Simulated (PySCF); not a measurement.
# C₄H₁₄AlBO: a tour of settings, part 4 of 4

PySCF 2.14.0. Atoms count from 0. Earlier steps stand in the parts before.

## 6. J couplings: wB97X-D/IGLO-II

The job: settings as JSON, then the geometry in Å.

```
{"job": {"kind": "j", "xc": "wB97X-D", "basis": "IGLO-II"}, "charge": 0, "multiplicity": 1}
C     -2.324622     1.100091    -0.867876
B     -1.189737     0.315438    -0.113146
C     -1.532547    -0.788993     0.949312
C      0.313188     0.628256    -0.517431
O      1.344078    -0.008714     0.245773
C      1.565001     0.559944     1.513269
Al     2.095628    -1.468016    -0.633813
H     -2.690176     0.473883    -1.682327
H     -1.998367     2.035528    -1.315489
H     -3.189812     1.305050    -0.241844
H     -0.739407    -1.529093     1.050158
H     -2.456796    -1.312588     0.714663
H     -1.684118    -0.346226     1.935068
H      0.450828     0.218242    -1.529673
H      0.547753     1.698296    -0.592499
H      2.345572    -0.034852     1.985911
H      0.656567     0.531622     2.119237
H      1.901818     1.596936     1.415396
H      0.813841    -2.341283    -0.933113
H      2.704903    -0.713805    -1.884702
H      3.057483    -1.902772     0.537358
```

With the program's defaults for keys left out, this is: wB97X-D/IGLO-II indirect spin-spin coupling, non-relativistic, gas phase.

The program printed:

```text
coarse grid: 16824 points
cycle   1  E = -503.2486846962  dE =  6.348e-01  |g| = 5.528e-01  |ddm| = 3.127e+00
cycle   2  E = -503.2712483773  dE = -2.256e-02  |g| = 5.088e-01  |ddm| = 6.134e-01
cycle   3  E = -503.3131561448  dE = -4.191e-02  |g| = 8.574e-02  |ddm| = 2.887e-01
cycle   4  E = -503.3143225981  dE = -1.166e-03  |g| = 3.141e-02  |ddm| = 6.870e-02
cycle   5  E = -503.3145389420  dE = -2.163e-04  |g| = 4.290e-03  |ddm| = 2.622e-02
cycle   6  E = -503.3145445491  dE = -5.607e-06  |g| = 1.024e-03  |ddm| = 7.041e-03
final grid: 154352 points
cycle   7  E = -503.3142576958  dE = -3.474e-04  |g| = 6.843e-03  |ddm| = 3.861e-02
cycle   8  E = -503.3142623844  dE = -4.689e-06  |g| = 5.366e-03  |ddm| = 7.797e-03
cycle   9  E = -503.3142670132  dE = -4.629e-06  |g| = 1.239e-03  |ddm| = 3.192e-03
cycle  10  E = -503.3142672598  dE = -2.466e-07  |g| = 5.051e-04  |ddm| = 1.163e-03
cycle  11  E = -503.3142673095  dE = -4.973e-08  |g| = 6.901e-05  |ddm| = 4.380e-04
cycle  12  E = -503.3142673113  dE = -1.778e-09  |g| = 2.105e-05  |ddm| = 1.440e-04
cycle  13  E = -503.3142673115  dE = -1.628e-10  |g| = 3.722e-06  |ddm| = 5.040e-05
converged SCF energy = -503.3142673115

Indirect spin-spin couplings (Hz)
  i      j    bonds     total        FC       PSO       DSO        SD
  0 C    1 B    1     48.940    50.409    -2.001     0.211     0.322
  0 C    2 C    2      3.831     4.046    -0.215     0.000         -
  0 C    3 C    2     10.626    10.725    -0.138     0.040         -
  0 C    4 O    3     -2.054    -2.168     0.096     0.019         -
  0 C    7 H    1     98.378    96.138     1.635     0.605         -
  0 C    8 H    1    105.689   103.656     1.436     0.597         -
  0 C    9 H    1    108.048   106.037     1.421     0.591         -
  0 C   10 H    3      5.970     6.032     0.243    -0.305         -
  0 C   11 H    3      3.203     3.248    -0.087     0.042         -
  0 C   12 H    3     -0.570    -0.517     0.067    -0.120         -
  0 C   13 H    3     -0.333    -0.322    -0.061     0.049         -
  0 C   14 H    3      0.594     0.639    -0.106     0.061         -
  1 B    2 C    1     49.609    51.134    -2.067     0.225     0.317
  1 B    3 C    1     50.162    51.485    -1.987     0.299     0.365
  1 B    4 O    2     -0.593    -0.666     0.160    -0.027    -0.060
  1 B    5 C    3      0.340     0.362    -0.015     0.007    -0.015
  1 B    6 Al   3      0.073     0.095     0.001    -0.020    -0.003
  1 B    7 H    2     -3.811    -3.975     0.033    -0.091     0.221
  1 B    8 H    2     -4.876    -4.411    -0.291    -0.217     0.043
  1 B    9 H    2     -3.552    -3.217    -0.210    -0.198     0.073
  1 B   10 H    2     -5.676    -5.289    -0.344    -0.098     0.054
  1 B   11 H    2     -4.570    -4.199    -0.273    -0.164     0.066
  1 B   12 H    2     -1.947    -2.100     0.034    -0.101     0.219
  1 B   13 H    2     -4.074    -4.175    -0.184     0.121     0.165
  1 B   14 H    2      0.094     0.302    -0.197    -0.080     0.070
  1 B   15 H    4     -0.184    -0.099     0.270    -0.343    -0.013
  1 B   17 H    4      0.245     0.271     0.110    -0.132    -0.003
  2 C    3 C    2      2.104     2.248    -0.173     0.030         -
  2 C    4 O    3     -0.857    -0.945     0.113    -0.025         -
  2 C    5 C    4      0.695     0.677     0.002     0.016         -
  2 C    6 Al   4      1.800     1.781     0.023    -0.004         -
  2 C    7 H    3     -0.375    -0.323     0.032    -0.084         -
  2 C    8 H    3      6.387     6.457     0.261    -0.331         -
  2 C    9 H    3      2.674     2.726    -0.087     0.034         -
  2 C   10 H    1    108.277   106.379     1.193     0.704         -
  2 C   11 H    1    107.576   105.581     1.359     0.636         -
  2 C   12 H    1     97.477    95.118     1.686     0.672         -
  2 C   13 H    3     -0.168    -0.141     0.108    -0.134         -
  2 C   14 H    3      1.389     1.433     0.230    -0.275         -
  2 C   16 H    5      0.424     0.348    -0.290     0.366         -
  2 C   18 H    5      2.553     2.535    -0.174     0.191         -
  3 C    4 O    1     14.726    16.894    -2.008    -0.159         -
  3 C    5 C    2      0.501     0.753    -0.231    -0.021         -
  3 C    6 Al   2      1.812     1.868    -0.045    -0.010         -
  3 C    7 H    3     -0.580    -0.576     0.030    -0.035         -
  3 C    8 H    3      4.800     4.730    -0.146     0.215         -
  3 C    9 H    3      7.064     7.071     0.217    -0.224         -
  3 C   10 H    3      2.804     2.860    -0.202     0.145         -
  3 C   11 H    3      3.590     3.624     0.202    -0.235         -
  3 C   12 H    3     -0.439    -0.390     0.043    -0.092         -
  3 C   13 H    1    109.663   108.711    -0.150     1.101         -
  3 C   14 H    1    122.470   121.586    -0.174     1.058         -
  3 C   15 H    3      8.644     8.696     0.508    -0.560         -
  3 C   16 H    3      1.248     1.270    -0.080     0.059         -
  3 C   17 H    3      2.165     2.132     0.021     0.012         -
  3 C   18 H    3      1.826     1.799    -0.092     0.118         -
  3 C   19 H    3      2.596     2.580    -0.062     0.079         -
  3 C   20 H    3      3.722     3.797     0.310    -0.385         -
  4 O    5 C    1     12.795    14.082    -1.143    -0.144         -
  4 O    7 H    4      0.292     0.253    -0.049     0.087         -
  4 O    8 H    4      0.203     0.153    -0.022     0.071         -
  4 O    9 H    4     -0.892    -0.926    -0.076     0.109         -
  4 O   11 H    4     -0.362    -0.386    -0.082     0.106         -
  4 O   12 H    4      0.198     0.184     0.017    -0.002         -
  4 O   13 H    2     -6.621    -5.726    -0.802    -0.093         -
  4 O   14 H    2     -2.360    -1.714    -0.651     0.004         -
  4 O   15 H    2     -6.029    -5.338    -0.674    -0.017         -
  4 O   16 H    2     -1.792    -1.292    -0.543     0.042         -
  4 O   17 H    2     -2.346    -1.858    -0.543     0.055         -
  4 O   18 H    2     -6.556    -6.584     0.072    -0.045         -
  4 O   19 H    2     -8.016    -8.073     0.112    -0.056         -
  4 O   20 H    2    -10.524   -10.580     0.137    -0.081         -
  5 C    6 Al   2      2.459     2.835    -0.310    -0.066         -
  5 C   10 H    5      0.227     0.201    -0.136     0.161         -
  5 C   11 H    5      0.581     0.595     0.229    -0.243         -
  5 C   12 H    5      0.532     0.542    -0.136     0.127         -
  5 C   13 H    3      7.786     7.840     0.512    -0.566         -
  5 C   14 H    3      2.522     2.505    -0.031     0.048         -
  5 C   15 H    1    130.341   129.718    -0.211     0.834         -
  5 C   16 H    1    129.662   128.942    -0.172     0.892         -
  5 C   17 H    1    129.142   128.424    -0.130     0.848         -
  5 C   18 H    3      1.025     1.081     0.241    -0.296         -
  5 C   19 H    3      0.671     0.723     0.227    -0.279         -
  5 C   20 H    3      2.622     2.605    -0.063     0.080         -
  6 Al  10 H    5      0.404     0.385    -0.207     0.227         -
  6 Al  13 H    3      0.467     0.382    -0.216     0.301         -
  6 Al  14 H    3      0.681     0.721     0.291    -0.332         -
  6 Al  15 H    3      1.505     1.548    -0.069     0.026         -
  6 Al  16 H    3      0.817     0.919     0.234    -0.335         -
  6 Al  17 H    3      0.743     0.849     0.238    -0.344         -
  6 Al  18 H    1    219.751   220.872    -1.439     0.319         -
  6 Al  19 H    1    221.537   222.635    -1.397     0.299         -
  6 Al  20 H    1    216.468   217.556    -1.388     0.300         -
  7 H    8 H    2    -14.943   -14.978     2.540    -2.504         -
  7 H    9 H    2    -16.985   -17.022     2.486    -2.448         -
  7 H   10 H    4      0.533     0.630     0.787    -0.885         -
  7 H   11 H    4      0.442     0.448    -0.452     0.445         -
  7 H   12 H    4      3.377     3.491     1.115    -1.229         -
  7 H   13 H    4      2.697     2.660    -0.473     0.510         -
  7 H   14 H    4      1.770     1.834     0.771    -0.835         -
  8 H    9 H    2    -10.375   -10.380     2.684    -2.680         -
  8 H   10 H    4      0.175     0.295     1.301    -1.420         -
  8 H   11 H    4      0.691     0.792     1.293    -1.394         -
  8 H   12 H    4      0.357     0.474     0.956    -1.073         -
  8 H   13 H    4      0.356     0.322    -0.290     0.323         -
  9 H   10 H    4      0.892     0.984     1.230    -1.321         -
  9 H   11 H    4      0.288     0.290    -0.533     0.530         -
  9 H   12 H    4      0.509     0.531    -0.293     0.271         -
  9 H   13 H    4      0.655     0.725     1.213    -1.283         -
  9 H   14 H    4      0.271     0.336     0.754    -0.819         -
 10 H   11 H    2    -10.547   -10.580     2.404    -2.372         -
 10 H   12 H    2    -15.529   -15.615     2.272    -2.186         -
 10 H   13 H    4     -0.211    -0.171     0.116    -0.156         -
 10 H   14 H    4      0.373     0.492     1.222    -1.341         -
 10 H   16 H    6      0.152     0.031    -1.440     1.560         -
 10 H   18 H    6      0.358     0.057    -1.825     2.125         -
 11 H   12 H    2    -17.009   -17.082     2.384    -2.311         -
 11 H   13 H    4      1.495     1.573     0.686    -0.764         -
 11 H   14 H    4     -1.142    -1.023     1.345    -1.463         -
 11 H   16 H    6      0.173     0.165     0.668    -0.660         -
 12 H   13 H    4      1.364     1.478     1.309    -1.423         -
 12 H   14 H    4      1.819     1.917     0.686    -0.784         -
 12 H   16 H    6      0.401     0.165    -2.147     2.382         -
 12 H   18 H    6      0.487     0.495     0.509    -0.516         -
 13 H   14 H    2    -17.612   -17.617     1.360    -1.355         -
 13 H   15 H    4      1.454     1.592     1.876    -2.014         -
 13 H   16 H    4     -0.419    -0.270     1.718    -1.867         -
 13 H   18 H    4      0.424     0.271    -1.291     1.445         -
 13 H   19 H    4     -1.305    -1.551    -1.725     1.970         -
 14 H   15 H    4     -0.185    -0.045     1.608    -1.747         -
 14 H   16 H    4      0.758     0.853     0.227    -0.321         -
 14 H   17 H    4      0.193     0.074    -1.560     1.680         -
 14 H   19 H    4     -0.388    -0.368     0.039    -0.059         -
 14 H   20 H    4      0.490     0.687     1.168    -1.365         -
 15 H   16 H    2    -11.729   -11.606     2.157    -2.279         -
 15 H   17 H    2    -11.843   -11.706     2.225    -2.361         -
 15 H   20 H    4     -0.316    -0.607    -1.733     2.024         -
 16 H   17 H    2     -8.223    -8.132     2.117    -2.208         -
 16 H   18 H    4     -0.263    -0.144     0.506    -0.625         -
 16 H   19 H    4      0.278     0.465     1.308    -1.495         -
 16 H   20 H    4     -0.176    -0.111     0.591    -0.656         -
 17 H   18 H    4      0.350     0.544     1.320    -1.515         -
 17 H   19 H    4     -0.239    -0.136     0.422    -0.525         -
 17 H   20 H    4     -0.172    -0.098     0.675    -0.749         -
 18 H   19 H    2     13.167    13.637     1.040    -1.510         -
 18 H   20 H    2     10.883    11.407     1.190    -1.713         -
 19 H   20 H    2     10.497    11.025     1.232    -1.760         -
```

Run time: 94 s. Hardware: 1 thread of Arm Neoverse V1, shared host; peak memory 1.2 GiB.

Key values: J(Al6,H18) 219.3 Hz, J(C5,H15) 129.7 Hz, J(C3,H13) 116.1 Hz (means over like pairs).

## 7. Run by run: spin-spin couplings

Couplings (Hz), each a mean over the pairs like the one named, with basis size and wall time:

```tsv
run	Al6–H18	C5–H15	C3–H13	C0–H7	B1–C3	C0–B1	H13–H14	functions	time
B3LYP/6-31G*	193.3	155.0	147.7	135.2	67.7	64.7	-20.6	130	26 s
PBE0/ANO-RCC-VDZP	302.4	120.5	104.9	90.7	120.1	126.6	-26.0	172	50 s
wB97X-D/IGLO-II	219.3	129.7	116.1	104.2	50.2	49.3	-17.6	251	94 s
```

## 8. Results

The summary covers parts 1 to 4.

| quantity | value |
| --- | --- |
| ¹³C shifts against TMS (PBE0/pcSseg-1, means over atoms taken as alike) | 81.9, 62.5, 11.5 ppm |
| ¹H shifts against TMS (PBE0/pcSseg-1, means over atoms taken as alike) | 4.54, 4.25, 3.80, 1.04 ppm |
| ¹¹B shifts against BF3·OEt2 (PBE0/pcSseg-1) | 88.6 ppm |
| ¹⁷O shifts against H2O (PBE0/pcSseg-1) | 1.0 ppm |
| ²⁷Al shifts against AlH4- (PBE0/pcSseg-1) | 81.5 ppm |
| lowest singlet (PBE0/def2-SVPD) | 5.12 eV (242 nm), f = 0.011 |
| brightest single state of those computed | state 4, 6.24 eV, f = 0.027 |
| lowest triplet | 5.03 eV |
| largest coupling of the table (B3LYP/6-31G*) | ¹J(Al,H) Al6–H18, 193.3 Hz (mean over like pairs) |
| range of J(Al6,H18), mean over like pairs | 193.3 to 302.4 Hz |

**Reading.** Single values in the summary come from the first sound run of each kind (PBE0/pcSseg-1; PBE0/def2-SVPD; B3LYP/6-31G*), which need not be the best level. C3 (sp3 CH2 bonded to B and O) lies farthest downfield among carbon, at 81.9 ppm; deshielded by the electronegative neighbour. H13, H14 (mean) (hydrogen on an sp3 CH2 bonded to B and O) lies farthest downfield among hydrogen, at 4.54 ppm; its carbon carries O, an electronegative neighbour. At PBE0/pcSseg-1: The largest span, 170 ppm, is at B1, where the paramagnetic term is -178 ppm. The first singlet state (HOMO→LUMO 0.93) lies at 5.12 eV and is weak; of the 6 states computed, the strongest absorption comes from state 4 at 6.24 eV. The lowest triplet lies 0.09 eV below the lowest singlet (triplets in Tamm-Dancoff, singlets in full TDDFT). In the run at B3LYP/6-31G*, the largest coupling of the table is Al6–H18 (mean over like pairs), 193.3 Hz, of which the Fermi-contact term gives 194.5 Hz. Couplings across rotatable bonds belong to this one conformer; where others are populated, the observed values are averages. The coupling Al6–H18, as a mean over pairs of its kind, runs from 193.3 Hz (B3LYP/6-31G*) to 302.4 Hz (PBE0/ANO-RCC-VDZP). Couplings from bases without tight functions are rough.
